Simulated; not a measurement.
# DyC4: what a guessed cell relaxes into, part 3 of 3

Aim: relax a trial structure of DyC4 and see where it ends.

DFT PBE, scalar-relativistic, plane waves, PAW; 4f electrons in the core of a trivalent norm-conserving potential.

**4. Relaxation on the finer mesh**

The end of the coarse run is made exact in the group found at a tolerance of 0.06 Å and reduced to its primitive cell.

input.yaml reads:

```yaml
crystal:
  lattice:
    - [3.8634708445, 0.0, 0.0]
    - [-1.9317354223, 3.3458638981, 0.0]
    - [0.0, 0.0, 4.5100847579]
  atoms:
    - { symbol: Dy, position: [0.0, 0.0, 0.0] }
    - { symbol: C, position: [0.5, 0.0, 0.5] }
    - { symbol: C, position: [0.0, 0.5, 0.5] }
    - { symbol: C, position: [0.5, 0.5, 0.5] }
    - { symbol: C, position: [0.0, 0.0, 0.5] }
basis:
  ecutwfc: 630
kpoints:
  mp_grid: { grid: [12, 12, 8] }
hamiltonian:
  xc: pbe
  pseudopotentials:
    kind: paw
    paw: { Dy: "pseudopotentials/pbe/nc/lanthanide_3plus/Dy.nc.paw" }
scf:
  occupations: { method: gaussian, width: 0.1 }
output:
  forces: true
  stress: true
  eigenvalues: true
  write_density: true
  write_potential: true
  elf: true
  volumetric_format: npy
relax:
  adjacent_minimum: "off"
  f_tol: 0.01
  max_steps: 80
  cell: { stress_tol: 0.05 }
```

Run with:

```bash
dft run input.yaml --threads 1 --pin off --max-ram 2560MiB --backend cpu --events-out ev --progress --plain --runs-dir out
```

The log of the run:

```text
Warning: RAYON_NUM_THREADS=1 ignored (pool sized by the plan → 1); use --threads N
Dy: read from a norm-conserving record beside PAW files; such a site has no one-centre terms, and under a hybrid no exact exchange with its core (scaled_semilocal), whatever hamiltonian.pseudopotentials.frozen_core_exchange says
[... 9 set-up lines as earlier in the session ...]
Crystal: 5 atoms, lattice volume = 58.300 Å³
Basis set: ecut = 630 eV, 2065 PW (Γ), exchange–correlation on 64×64×80 points (8 copies of the dense FFT grid, shifted against one another)
Bands: 19, of which v1, the nominal top of the filled ones, is band 14 counted from 1 (13 counted from 0)
[... 1 set-up line as earlier in the session ...]
Space group: P6/mmm (ITA 191), of the structure as read, at distance tolerance 3.9e-5 Å
k-points: 95 of 1152
[... 4 set-up lines as earlier in the session ...]
Initial density: superposition of atomic densities (chi_scale 0.1, normalization cell, long waves kept (reshape's long-wave potential 0.01 eV rms))
[... 2 set-up lines as earlier in the session ...]
SCF iter   1: F=—  HF=-2172.474652 eV  |F-HF|=—  |Δ(HF+E_count)|=         —  Δρ=6.95e-2  dr2=4.58e0  ethr=3.10e-3  ⟨swp⟩=5.8  Hψ=9060  notcnv=0
preconditioner: auto → Kerker (q_TF=auto, 2.400 Å⁻¹)  [metal: Δε(μ)=0.016 eV  Ē_g=8.857 eV  σ=0.100 eV  W_gap=0.09  n_scr=20 (ndim 8)  ℏωp=21.2 eV  f_vac=0.000  D(μ)=2.05/eV (n_scr^D=20)]
SCF iter   2: F=—  HF=-2171.567518 eV  |F-HF|=—  |Δ(HF+E_count)|=   9.07e-1  Δρ=2.65e-2  dr2=4.41e-1  ethr=3.10e-3  ⟨swp⟩=3.6  Hψ=4587  notcnv=0  defer=69
SCF iter   3: F=—  HF=-2171.473055 eV  |F-HF|=—  |Δ(HF+E_count)|=   9.45e-2  Δρ=1.18e-2  dr2=8.94e-2  ethr=1.63e-3  ⟨swp⟩=3.6  Hψ=3555  notcnv=0  defer=69
SCF iter   4: F=—  HF=-2171.449164 eV  |F-HF|=—  |Δ(HF+E_count)|=   2.39e-2  Δρ=2.52e-3  dr2=8.03e-3  ethr=3.31e-4  ⟨swp⟩=3.0  Hψ=3746  notcnv=0  defer=69
SCF iter   5: F=—  HF=-2171.447956 eV  |F-HF|=—  |Δ(HF+E_count)|=   1.21e-3  Δρ=7.59e-4  dr2=6.70e-4  ethr=2.97e-5  ⟨swp⟩=2.2  Hψ=3076  notcnv=0  defer=64
SCF iter   6: F=—  HF=-2171.447947 eV  |F-HF|=—  |Δ(HF+E_count)|=   8.35e-6  Δρ=1.47e-4  dr2=8.40e-6  ethr=2.48e-6  ⟨swp⟩=2.3  Hψ=3054  notcnv=0  defer=64
SCF iter   7: F=—  HF=-2171.447992 eV  |F-HF|=—  |Δ(HF+E_count)|=   4.42e-5  Δρ=1.99e-5  dr2=1.70e-7  ethr=3.11e-8  ⟨swp⟩=3.1  Hψ=3772  notcnv=0  defer=64
SCF iter   8: F=-2171.447992 eV  HF=-2171.447992 eV  |F-HF|=2.66e-10  |Δ(HF+E_count)|=   1.85e-7  Δρ=4.29e-6  dr2=1.07e-8  ethr=3.70e-10  ⟨swp⟩=18.4  Hψ=17240  notcnv=0
SCF 1 converged in 8 iterations: F = -2171.447992 eV  dr2 = 1.07e-8
relax step   1: F+E_penalty+E_count = -2171.44799186 eV  Δ(F+E_penalty+E_count) = +0.000e0 eV  max|allowed force component| = 2.097e-30 eV/Å  Δτ_max = 0.0000 Å  P = -0.623 GPa  Ω = 58.300 Å³  (8 SCF iters, dr2 threshold 1.00e-7 eV, accepted)
Crystal: 5 atoms, lattice volume = 58.279 Å³
[... 2 set-up lines as earlier in the session ...]
iter 1 solved again at ethr=7.33e-6 eV; its pass at ethr=3.10e-3 eV (dr2=1.98e-3 eV) is discarded
SCF iter   1: F=—  HF=-2171.450730 eV  |F-HF|=—  |Δ(HF+E_count)|=         —  Δρ=1.18e-3  dr2=2.05e-3  ethr=7.33e-6  ⟨swp⟩=3.2  Hψ=13172  notcnv=0
preconditioner: auto → Kerker (q_TF=auto, 2.400 Å⁻¹)  [metal: Δε(μ)=0.004 eV  Ē_g=13.062 eV  σ=0.100 eV  W_gap=0.02  n_scr=20 (ndim 8)  ℏωp=24.3 eV  f_vac=0.000  D(μ)=3.08/eV (n_scr^D=22)]
SCF iter   2: F=—  HF=-2171.450452 eV  |F-HF|=—  |Δ(HF+E_count)|=   2.77e-4  Δρ=6.44e-4  dr2=6.65e-4  ethr=7.33e-6  ⟨swp⟩=1.1  Hψ=1915  notcnv=0
SCF iter   3: F=—  HF=-2171.450342 eV  |F-HF|=—  |Δ(HF+E_count)|=   1.10e-4  Δρ=1.80e-4  dr2=1.70e-5  ethr=2.46e-6  ⟨swp⟩=2.3  Hψ=2431  notcnv=0
SCF iter   4: F=—  HF=-2171.450378 eV  |F-HF|=—  |Δ(HF+E_count)|=   3.61e-5  Δρ=1.20e-4  dr2=1.40e-5  ethr=6.29e-8  ⟨swp⟩=3.1  Hψ=3549  notcnv=0
iter 5 did not close the SCF: its close was put off for the readings that it lacked (scf_convergence_deferred on its scf_iter line)
SCF iter   5: F=-2171.450376 eV  HF=-2171.450376 eV  |F-HF|=2.69e-7  |Δ(HF+E_count)|=   2.45e-6  Δρ=2.18e-5  dr2=4.52e-7  ethr=5.17e-8  ⟨swp⟩=2.5  Hψ=2632  notcnv=0
SCF iter   6: F=-2171.450376 eV  HF=-2171.450376 eV  |F-HF|=1.27e-8  |Δ(HF+E_count)|=   8.21e-8  Δρ=4.60e-6  dr2=2.02e-8  ethr=1.68e-9  ⟨swp⟩=12.1  Hψ=17093  notcnv=0
SCF 2 converged in 6 iterations: F = -2171.450376 eV  dr2 = 2.02e-8
relax step   2: F+E_penalty+E_count = -2171.45037582 eV  Δ(F+E_penalty+E_count) = -2.384e-3 eV  max|allowed force component| = 4.838e-30 eV/Å  Δτ_max = 0.0000 Å  P = -0.693 GPa  Ω = 58.279 Å³  energy of the carried Pulay correction = -1.922e-6 eV  (6 SCF iters, dr2 threshold 5.00e-7 eV, accepted)
Crystal: 5 atoms, lattice volume = 57.670 Å³
Basis set: ecut = 630 eV, 2053 PW (Γ), exchange–correlation on 64×64×80 points (8 copies of the dense FFT grid, shifted against one another)
iter 1 solved again at ethr=1.25e-5 eV; its pass at ethr=3.10e-3 eV (dr2=3.37e-3 eV) is discarded
SCF iter   1: F=—  HF=-2171.453019 eV  |F-HF|=—  |Δ(HF+E_count)|=         —  Δρ=1.31e-3  dr2=3.60e-3  ethr=1.25e-5  ⟨swp⟩=3.1  Hψ=12965  notcnv=0
preconditioner: auto → Kerker (q_TF=auto, 2.404 Å⁻¹)  [metal: Δε(μ)=0.002 eV  Ē_g=13.135 eV  σ=0.100 eV  W_gap=0.01  n_scr=20 (ndim 8)  ℏωp=24.4 eV  f_vac=0.000  D(μ)=3.07/eV (n_scr^D=22)]
SCF iter   2: F=—  HF=-2171.452551 eV  |F-HF|=—  |Δ(HF+E_count)|=   4.68e-4  Δρ=6.97e-4  dr2=1.03e-3  ethr=1.25e-5  ⟨swp⟩=1.1  Hψ=1832  notcnv=0
SCF iter   3: F=—  HF=-2171.452394 eV  |F-HF|=—  |Δ(HF+E_count)|=   1.57e-4  Δρ=2.10e-4  dr2=2.04e-5  ethr=3.83e-6  ⟨swp⟩=2.2  Hψ=2384  notcnv=0
SCF iter   4: F=—  HF=-2171.452427 eV  |F-HF|=—  |Δ(HF+E_count)|=   3.22e-5  Δρ=1.06e-4  dr2=1.35e-5  ethr=7.55e-8  ⟨swp⟩=3.3  Hψ=3660  notcnv=0
SCF iter   5: F=—  HF=-2171.452424 eV  |F-HF|=—  |Δ(HF+E_count)|=   2.12e-6  Δρ=2.34e-5  dr2=7.02e-7  ethr=4.99e-8  ⟨swp⟩=2.1  Hψ=2325  notcnv=0
SCF iter   6: F=-2171.452424 eV  HF=-2171.452424 eV  |F-HF|=1.02e-8  |Δ(HF+E_count)|=   1.13e-7  Δρ=3.98e-6  dr2=2.16e-8  ethr=1.85e-9  ⟨swp⟩=14.9  Hψ=16669  notcnv=0
SCF 3 converged in 6 iterations: F = -2171.452424 eV  dr2 = 2.16e-8
relax step   3: F+E_penalty+E_count = -2171.45242427 eV  Δ(F+E_penalty+E_count) = -2.048e-3 eV  max|allowed force component| = 3.587e-29 eV/Å  Δτ_max = 0.0000 Å  P = +0.191 GPa  Ω = 57.670 Å³  energy of the carried Pulay correction = +2.490e-4 eV  (6 SCF iters, dr2 threshold 5.00e-7 eV, accepted)
Crystal: 5 atoms, lattice volume = 57.778 Å³
iter 1 solved again at ethr=1.59e-7 eV; its pass at ethr=3.10e-3 eV (dr2=4.30e-5 eV) is discarded
SCF iter   1: F=—  HF=-2171.452429 eV  |F-HF|=—  |Δ(HF+E_count)|=         —  Δρ=2.13e-4  dr2=3.83e-5  ethr=1.59e-7  ⟨swp⟩=3.3  Hψ=12599  notcnv=0
preconditioner: auto → Kerker (q_TF=auto, 2.403 Å⁻¹)  [metal: Δε(μ)=0.005 eV  Ē_g=13.133 eV  σ=0.100 eV  W_gap=0.03  n_scr=20 (ndim 8)  ℏωp=24.4 eV  f_vac=0.000  D(μ)=3.12/eV (n_scr^D=22)]
SCF iter   2: F=—  HF=-2171.452454 eV  |F-HF|=—  |Δ(HF+E_count)|=   2.52e-5  Δρ=1.21e-4  dr2=1.35e-5  ethr=1.42e-7  ⟨swp⟩=1.0  Hψ=1810  notcnv=0
SCF iter   3: F=—  HF=-2171.452452 eV  |F-HF|=—  |Δ(HF+E_count)|=   2.25e-6  Δρ=3.07e-5  dr2=6.54e-7  ethr=4.99e-8  ⟨swp⟩=2.4  Hψ=2751  notcnv=0
iter 4 did not close the SCF: its close was put off for the readings that it lacked (scf_convergence_deferred on its scf_iter line)
SCF iter   4: F=-2171.452452 eV  HF=-2171.452452 eV  |F-HF|=1.55e-7  |Δ(HF+E_count)|=   5.29e-9  Δρ=1.59e-5  dr2=2.07e-7  ethr=2.42e-9  ⟨swp⟩=3.0  Hψ=3280  notcnv=0
iter 5 did not close the SCF: its close was put off for the readings that it lacked (scf_convergence_deferred on its scf_iter line)
SCF iter   5: F=-2171.452452 eV  HF=-2171.452452 eV  |F-HF|=1.22e-10  |Δ(HF+E_count)|=   3.27e-8  Δρ=1.85e-6  dr2=2.18e-9  ethr=7.67e-10  ⟨swp⟩=2.5  Hψ=2839  notcnv=0
SCF iter   6: F=-2171.452452 eV  HF=-2171.452452 eV  |F-HF|=7.87e-11  |Δ(HF+E_count)|=  4.80e-10  Δρ=5.55e-7  dr2=2.16e-10  ethr=8.07e-12  ⟨swp⟩=8.9  Hψ=14404  notcnv=0
SCF 4 converged in 6 iterations: F = -2171.452452 eV  dr2 = 2.16e-10
relax step   4: F+E_penalty+E_count = -2171.45245207 eV  Δ(F+E_penalty+E_count) = -2.780e-5 eV  max|allowed force component| = 4.207e-30 eV/Å  Δτ_max = 0.0000 Å  P = +0.001 GPa  Ω = 57.778 Å³  energy of the carried Pulay correction = +2.012e-4 eV  (6 SCF iters, dr2 threshold 2.30e-7 eV, accepted)
[... 1 set-up line as earlier in the session ...]
iter 1 solved again at ethr=2.37e-7 eV; its pass at ethr=3.10e-3 eV (dr2=6.40e-5 eV) is discarded
SCF iter   1: F=—  HF=-2171.452247 eV  |F-HF|=—  |Δ(HF+E_count)|=         —  Δρ=2.62e-5  dr2=2.87e-8  ethr=2.37e-7  ⟨swp⟩=5.2  Hψ=16196  notcnv=0
eigensolver tolerance schedule: the retry pair's looser diagonalisation over-reported the residual by 2229.51 of it (diagonalisation noise at 0.21 of the residual, at the tolerance the schedule requests for it); recorded, not acted on — ethr = c·dr2/N_el stays at c = 1.0e-1
preconditioner: auto → Kerker (q_TF=auto, 2.403 Å⁻¹)  [metal: Δε(μ)=0.004 eV  Ē_g=13.134 eV  σ=0.100 eV  W_gap=0.02  n_scr=20 (ndim 8)  ℏωp=24.4 eV  f_vac=0.000  D(μ)=3.12/eV (n_scr^D=22)]
SCF iter   2: F=—  HF=-2171.452277 eV  |F-HF|=—  |Δ(HF+E_count)|=   3.01e-5  Δρ=1.38e-5  dr2=7.59e-9  ethr=1.06e-10  ⟨swp⟩=4.5  Hψ=4767  notcnv=0
SCF iter   3: F=—  HF=-2171.452277 eV  |F-HF|=—  |Δ(HF+E_count)|=   3.38e-8  Δρ=6.87e-7  dr2=6.99e-11  ethr=2.81e-11  ⟨swp⟩=2.5  Hψ=3212  notcnv=0
iter 4 did not close the SCF: its close was put off for the readings that it lacked (scf_convergence_deferred on its scf_iter line)
SCF iter   4: F=-2171.452277 eV  HF=-2171.452277 eV  |F-HF|=1.82e-12  |Δ(HF+E_count)|=  3.82e-11  Δρ=1.77e-7  dr2=1.03e-11  ethr=1.00e-12  ⟨swp⟩=2.6  Hψ=3055  notcnv=0
iter 5 did not close the SCF: its close was put off for the readings that it lacked (scf_convergence_deferred on its scf_iter line)
SCF iter   5: F=-2171.452277 eV  HF=-2171.452277 eV  |F-HF|=9.09e-13  |Δ(HF+E_count)|=  2.27e-12  Δρ=4.23e-8  dr2=1.02e-12  ethr=1.00e-12  ⟨swp⟩=1.1  Hψ=1827  notcnv=0
iter 6 did not close the SCF: its close was put off for the readings that it lacked (scf_convergence_deferred on its scf_iter line)
SCF iter   6: F=-2171.452277 eV  HF=-2171.452277 eV  |F-HF|=0.00e0  |Δ(HF+E_count)|=  1.36e-12  Δρ=1.13e-8  dr2=9.34e-14  ethr=1.00e-12  ⟨swp⟩=1.1  Hψ=1854  notcnv=0
iter 7 did not close the SCF: its close was put off for the readings that it lacked (scf_convergence_deferred on its scf_iter line)
SCF iter   7: F=-2171.452277 eV  HF=-2171.452277 eV  |F-HF|=0.00e0  |Δ(HF+E_count)|=  2.73e-12  Δρ=3.60e-9  dr2=5.97e-15  ethr=1.00e-12  ⟨swp⟩=1.1  Hψ=1859  notcnv=0
SCF iter   8: F=-2171.452277 eV  HF=-2171.452277 eV  |F-HF|=4.55e-13  |Δ(HF+E_count)|=  4.09e-12  Δρ=5.41e-9  dr2=1.20e-14  ethr=1.00e-12  ⟨swp⟩=6.8  Hψ=10046  notcnv=0
SCF 5 converged in 8 iterations: F = -2171.452277 eV  dr2 = 1.20e-14
relax step   5: F+E_penalty+E_count = -2171.45227683 eV  Δ(F+E_penalty+E_count) = +1.752e-4 eV  max|allowed force component| = 1.735e-30 eV/Å  Δτ_max = 0.0000 Å  P = -0.004 GPa  Ω = 57.778 Å³  stress off target by 8.68e-3 GPa  SCF on the basis re-selected at this cell (its energy is not comparable with the rows above)  (8 SCF iters)
basis re-selected at this cell: Δ(F+E_penalty+E_count) = +1.752e-4 eV, ΔP = -0.005 GPa vs the last step (what re-selecting the basis moved, of the pressure what is left beyond the Pulay correction that the steps carried, after the strain that the cell walked since its last selection, with what the two solves' SCF thresholds leave and, on support functions, any second-order correction that the steps lacked; it is no measure of the basis error at this ecutwfc). This SCF's stress stands 8.68e-3 GPa from its target on what of the cell is left free (relax.cell.stress_tol is 5.00e-2 GPa) and its largest allowed force component is 1.74e-30 eV/Å (relax.f_tol is 1.00e-2 eV/Å): within both
SCF converged after 8 iterations
Free energy (F): -2171.452277 eV
Harris-Foulkes:  -2171.452277 eV  (|F-HF|=4.55e-13)
Internal energy: -2171.436702 eV  (E = F + TS)
E sigma→0 (E₀):  -2171.444489 eV
Entropy (-TS):   -0.015575 eV (-3.115 meV/atom)
Fermi energy:    11.085075 eV
--- Per-component energies (eV) ---
  E_band       = -67.930746
  E_kinetic    = 616.905871
  E_local      = -869.034320  (includes V_loc(G=0)·N_el)
  E_nonlocal   = 135.610391
  E_hartree    = 250.892635
  E_xc         = -486.148303
  E_vxc        = -434.123050  (∫ρ·V_xc dr)
  E_paw        = -390.955801  (= ΣΔE_a)
  E_vpaw       = -19.074907  (= ΣTr[D̂ρ^β])
  E_aug_tail   = 0.000002  (compensation charges beyond the density's cutoff)
  E_ewald      = -1428.707175
  E_smearing   = -0.015575  (= −TS)
  E_closure    = -0.000000  (closes the sum)
  Σ components = -2171.452277   (vs F -2171.452277, Δ=0.00e0)
--- Forces (eV/Å), atoms counted from 1 ---
  atom   1  Dy     0.00000000    -0.00000000     0.00000000
  atom   2  C     -0.00000000     0.00000000     0.00000000
  atom   3  C      0.00000000     0.00000000     0.00000000
  atom   4  C     -0.00000000    -0.00000000     0.00000000
  atom   5  C      0.00000000     0.00000000     0.00000000
  max |Σ_I F_I| component: 3.16e-30 eV/Å
--- Stress (GPa, compression-positive) ---
       -0.008683      -0.000000       0.000000
        0.000000      -0.008683       0.000000
        0.000000       0.000000       0.003912
  P = ⅓ Tr σ = -0.0045 GPa (-0.045 kbar)
--- Band table (eV; the first three rows and the last of 95) ---
  k-point 0: bands = ["-36.5401", "-12.4569", "-12.3223", "-12.3223", "-6.9511", "2.6828", "2.6828", "2.8309", "4.1437", "4.8792", "4.8792", "5.0030", "9.4260", "12.3198", "12.3198", "12.5974", "13.6090", "13.6090", "13.9525"]
  k-point 1: bands = ["-36.5400", "-12.4956", "-12.3207", "-12.3207", "-6.8439", "2.6431", "2.6431", "2.8340", "4.1815", "4.7434", "4.9000", "4.9000", "9.6593", "11.9195", "11.9195", "12.2349", "14.0655", "14.0655", "14.1831"]
  k-point 2: bands = ["-36.5397", "-12.5852", "-12.3171", "-12.3171", "-6.5817", "2.5496", "2.5496", "2.8416", "3.8605", "4.6909", "4.9517", "4.9517", "9.5303", "11.3321", "11.3321", "12.2638", "14.7947", "14.7947", "14.8012"]
  k-point 94: bands = ["-36.5248", "-12.5635", "-12.4876", "-12.4876", "-3.2784", "-3.2784", "-2.6462", "6.2500", "6.5352", "6.5352", "7.3716", "7.3716", "8.2727", "12.2648", "14.0294", "14.0294", "14.6030", "14.6030", "15.4376"]
--- Relaxed structure (4 steps of the walk, 4 accepted, 1 SCFs on fresh bases) ---
  F+E_penalty+E_count = -2171.45227683 eV   max|allowed force component| = 1.735e-30 eV/Å   (the final SCF, on the basis selected at the relaxed cell)
  cell:  # Å, volume = 57.7783 Å³
    - [3.8362324512946984, 2.8663979410501886e-11, 0.0]
    - [-1.9181162256721729, 3.3222747576291267, 0.0]
    - [0.0, 0.0, 4.53340633320136]
  atoms:
    - { symbol: Dy, position: [6.670153781781993e-37, -1.1991982259901801e-37, 0.0] }
    - { symbol: C, position: [0.49999999999999994, 0.0, 0.4999999999999999] }
    - { symbol: C, position: [0.0, 0.49999999999999994, 0.4999999999999999] }
    - { symbol: C, position: [0.5, 0.4999999999999999, 0.4999999999999999] }
    - { symbol: C, position: [6.255583752625564e-36, -9.713505630108253e-36, 0.4999999999999999] }
```

It took 72 s on 1 thread of Arm Neoverse V1, shared host; peak memory 0.42 GiB.

Relaxation path:

```csv
step,E - E(step 1) (eV/cell),largest force component (eV/Å),pressure (GPa),volume (Å³)
1,0.0000,0.0000,-0.62,58.30
2,-0.0024,0.0000,-0.69,58.28
3,-0.0044,0.0000,0.19,57.67
4,-0.0045,0.0000,0.00,57.78
5,-0.0043,0.0000,0.00,57.78
```

Step 1 is the start. Step 5 repeats the geometry before it on a plane-wave basis chosen anew for that cell, so its energy need not be comparable with the rows above.

|  | before | after | change |
| --- | --- | --- | --- |
| a (Å) | 3.863 | 3.836 | -0.7 % |
| b (Å) | 3.863 | 3.836 | -0.7 % |
| c (Å) | 4.510 | 4.533 | +0.5 % |
| volume (Å³/atom) | 11.66 | 11.56 | -0.9 % |
| shortest distance (Å) | 1.932 | 1.918 | -0.7 % |
| space group (0.01 Å) | P6/mmm | P6/mmm | same |

Forces and stress were held to the start's 24 operations: a distortion of lower symmetry was not tested.

Density in a lattice plane of the grid's cell (edges 3.84 and 4.53 Å, at 1.000 of the third edge), which holds Dy and C.

Values in e/Å³, 12 rows by 10 columns:
```
2.56 2.94 1.17 0.21 0.08 0.07 0.08 0.21 1.17 2.94
1.92 1.30 0.40 0.13 0.10 0.10 0.10 0.13 0.40 1.30
0.63 0.45 0.22 0.16 0.20 0.23 0.20 0.16 0.22 0.45
0.97 0.68 0.34 0.31 0.54 0.73 0.54 0.31 0.34 0.68
1.89 1.29 0.60 0.58 1.19 1.58 1.19 0.58 0.60 1.29
1.65 1.40 0.74 0.75 1.43 1.51 1.43 0.75 0.74 1.40
1.89 1.29 0.60 0.58 1.19 1.58 1.19 0.58 0.60 1.29
0.97 0.68 0.34 0.31 0.54 0.73 0.54 0.31 0.34 0.68
0.63 0.45 0.22 0.16 0.20 0.23 0.20 0.16 0.22 0.45
1.92 1.30 0.40 0.13 0.10 0.10 0.10 0.13 0.40 1.30
2.56 2.94 1.17 0.21 0.08 0.07 0.08 0.21 1.17 2.94
0.62 2.56 1.76 0.28 0.09 0.07 0.09 0.28 1.76 2.56
```
Columns run along the first of these edges and rows up along the second, over one cell in 10 and 12 even steps from the bottom left corner. Atoms in the plane (fractional): Dy at (0.00, 0.00), C at (0.50, 0.50), C at (0.00, 0.50).

ELF in the same plane.

Ten even steps from '0' (0.00) to '9' (0.90):
```
13799621112111269973
78997410122210147998
99874100133310014789
66431001355531001346
33211113677763111123
77642235899985322467
99974347999997434799
99985458888888545899
45676467743477646765
02576567520257656752
45676467743477646765
99985458888888545899
99974347999997434799
77642235899985322467
33211113677763111123
66431001355531001346
99874100133310014789
78997410122210147998
13799621112111269973
00699731112111379960
```
Columns run along the first of these edges and rows up along the second, over one cell in 20 and 20 even steps from the bottom left corner. Atoms in the plane (fractional): Dy at (0.00, 0.00), C at (0.50, 0.50), C at (0.00, 0.50).

Both are smooth fields of the valence electrons: close to the nuclei they are not physical.

Outside the cores ELF peaks at 0.90 in the shell around C, 0.7 Å from C; 0.88 beside C, off the lines to its neighbours, 0.7 Å from C.

**5. Changed: dispersion d3bjatm**

input.yaml reads:

```yaml
crystal:
  lattice:
    - [3.8362324513, 0.0, 0.0]
    - [-1.9181162257, 3.3222747576, 0.0]
    - [0.0, 0.0, 4.5334063332]
  atoms:
    - { symbol: Dy, position: [0.0, 0.0, 0.0] }
    - { symbol: C, position: [0.5, 0.0, 0.5] }
    - { symbol: C, position: [0.0, 0.5, 0.5] }
    - { symbol: C, position: [0.5, 0.5, 0.5] }
    - { symbol: C, position: [0.0, 0.0, 0.5] }
basis:
  ecutwfc: 630
kpoints:
  mp_grid: { grid: [12, 12, 8] }
hamiltonian:
  xc: pbe
  pseudopotentials:
    kind: paw
    paw: { Dy: "pseudopotentials/pbe/nc/lanthanide_3plus/Dy.nc.paw" }
  dispersion: d3bjatm
scf:
  occupations: { method: gaussian, width: 0.1 }
output:
  forces: true
  eigenvalues: true
  stress: true
```

Run with:

```bash
dft run input.yaml --threads 1 --pin off --max-ram 2560MiB --backend cpu --events-out ev --progress --plain --runs-dir out
```

The log of the run, cut to the lines that bear on the results:

```text
Warning: RAYON_NUM_THREADS=1 ignored (pool sized by the plan → 1); use --threads N
Dy: read from a norm-conserving record beside PAW files; such a site has no one-centre terms, and under a hybrid no exact exchange with its core (scaled_semilocal), whatever hamiltonian.pseudopotentials.frozen_core_exchange says
[...]
[... 2 set-up lines as earlier in the session ...]
[...]
  atom   5  C      0.00000000    -0.00000000     0.00000000
[...]
--- Stress (GPa, compression-positive) ---
       -2.615970       0.000000       0.000000
        0.000000      -2.615970       0.000000
        0.000000       0.000000      -2.265435
  P = ⅓ Tr σ = -2.4991 GPa (-24.991 kbar)
--- Band table (eV; the first three rows and the last of 95) ---
  k-point 0: bands = ["-36.5402", "-12.4570", "-12.3223", "-12.3223", "-6.9511", "2.6828", "2.6828", "2.8310", "4.1437", "4.8793", "4.8793", "5.0030", "9.4260", "12.3198", "12.3198", "12.5974", "13.6090", "13.6090", "13.9524"]
[...]
```

Wall time 13 s (1 thread of Arm Neoverse V1, shared host); peak memory 0.39 GiB.

| run | ending | energy change | pressure (GPa) | gap (eV) | force (eV/Å) | cycles | time |
| --- | --- | --- | --- | --- | --- | --- | --- |
| step 4 | converged | 0 | 0.0 | 0.00 | 0.00 | - | 72 s |
| variant | converged | -196.1 meV/atom (offset of the dispersion model) | -2.5 | 0.00 | 0.00 | 8 | 13 s |

Changing the dispersion term moves the energy by -196.1 meV/atom, and the pressure goes from 0.0 to -2.5 GPa. The dispersion term adds attraction between atoms and pulls the pressure down.

**6. Results**

This closing draws on all 3 parts. Changes of volume or cell count from the first structure of part 1.

```
                              quantity                                                                       value
symmetry at the end (tolerance 0.05 Å)                                                space group P6/mmm (No. 191)
                     conventional cell  a = 3.836 Å, b = 3.836 Å, c = 4.533 Å, α = 90.00°, β = 90.00°, γ = 120.00°
                                volume                                                               11.56 Å³/atom
              energy over the elements                                                               +2.70 eV/atom
                       gap on the mesh                                                                none (metal)
```

The space group P6/mmm (No. 191) is kept, and the volume per atom shrinks by 33.5 % from the first guess. The formation energy is positive, so the separate elements lie lower. No finished test with a distortion of lower symmetry is shown, so the end may be a saddle point. The runs treat Dy without spin-orbit coupling. The lanthanide's 4f electrons sit in the core of its potential, so it is trivalent by construction and shows no f bands or moments.

